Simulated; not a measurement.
This script makes vertical energies of changing the electron count of C2H6FNSi, SMILES C=N[SiH2]CF with the program, Python API.

The script, `c2h6fnsi.py`:
```python
"""Removing and adding an electron on C2H6FNSi at fixed geometry."""

import dft as az


def total_energy(molecule, charge=0, unpaired=0):
    calc = molecule.calculation().basis(gaussian="def2-SVPD").functional("r2scan0")
    if charge:
        calc = calc.charge(charge)
    if unpaired:
        calc = calc.spin("collinear", total=unpaired)
    report = calc.run(threads=1).report
    if report["published_state_doubts"]:
        print("  doubts:", report["published_state_doubts"])
    return report["free_energy_ev"]

geometry_ang = [
    ("C", [-1.1708, 1.3795, 0.5684]),
    ("N", [-1.2012, 0.1778, 0.8906]),
    ("Si", [0.2981, -0.6357, 0.675]),
    ("C", [0.7369, -0.8399, -1.1156]),
    ("F", [0.7991, 0.3639, -1.7256]),
    ("H", [-2.16, 2.0061, 0.6624]),
    ("H", [-0.332, 1.998, 0.1639]),
    ("H", [0.2839, -1.9304, 1.3731]),
    ("H", [1.3796, 0.2013, 1.394]),
    ("H", [1.5921, -1.4012, -1.2664]),
    ("H", [-0.1602, -1.3763, -1.5992]),
]
mol = az.Crystal.molecule()
for symbol, xyz in geometry_ang:
    mol = mol.atom(symbol, xyz)

# total-energy differences at one geometry
parent = total_energy(mol, 0, 0)
cation = total_energy(mol, 1, 1)
print(f"E(N)   = {parent:.5f} eV")
print(f"E(N-1) = {cation:.5f} eV  (1 unpaired)")
print(f"vertical ionisation energy {cation - parent:.3f} eV")
anion = total_energy(mol, -1, 1)
print(f"E(N+1) = {anion:.5f} eV  (1 unpaired)")
print(f"vertical electron affinity {parent - anion:.3f} eV" + ("" if anion < parent else " (unbound in this basis)"))
print(f"fundamental gap IP - EA = {cation + anion - 2 * parent:.3f} eV")
```

What does it cost to change the electron count at this fixed geometry?

At this unrelaxed geometry removing an electron costs 9.55 eV and an added one is unbound in this basis (by 0.71 eV).

The output:

```console
$ python c2h6fnsi.py
E(N)   = -14243.17385 eV
E(N-1) = -14233.62558 eV  (1 unpaired)
vertical ionisation energy 9.548 eV
E(N+1) = -14242.45936 eV  (1 unpaired)
vertical electron affinity -0.714 eV (unbound in this basis)
fundamental gap IP - EA = 10.263 eV
```

Total energies depend on the basis set; only differences at equal settings carry meaning. The geometry is a force-field or estimated start, not a minimum of this method, and the basis set is short of its limit. All parts are taken at fixed geometry, without zero-point energy. At an unrelaxed start these energies can be a whole eV from those at the minimum, and a small affinity can change sign. A negative electron affinity means that the anion is unbound here; its size hangs on the basis and tends to about zero as the basis grows, and so does its part in any gap built on it. The whole script took 23 s on 1 thread of AMD EPYC 9R45 96-Core Processor (Zen 5), on a shared host, peak memory 0.56 GiB.

(Lines on the test bed's own set-up are left out of the output.)
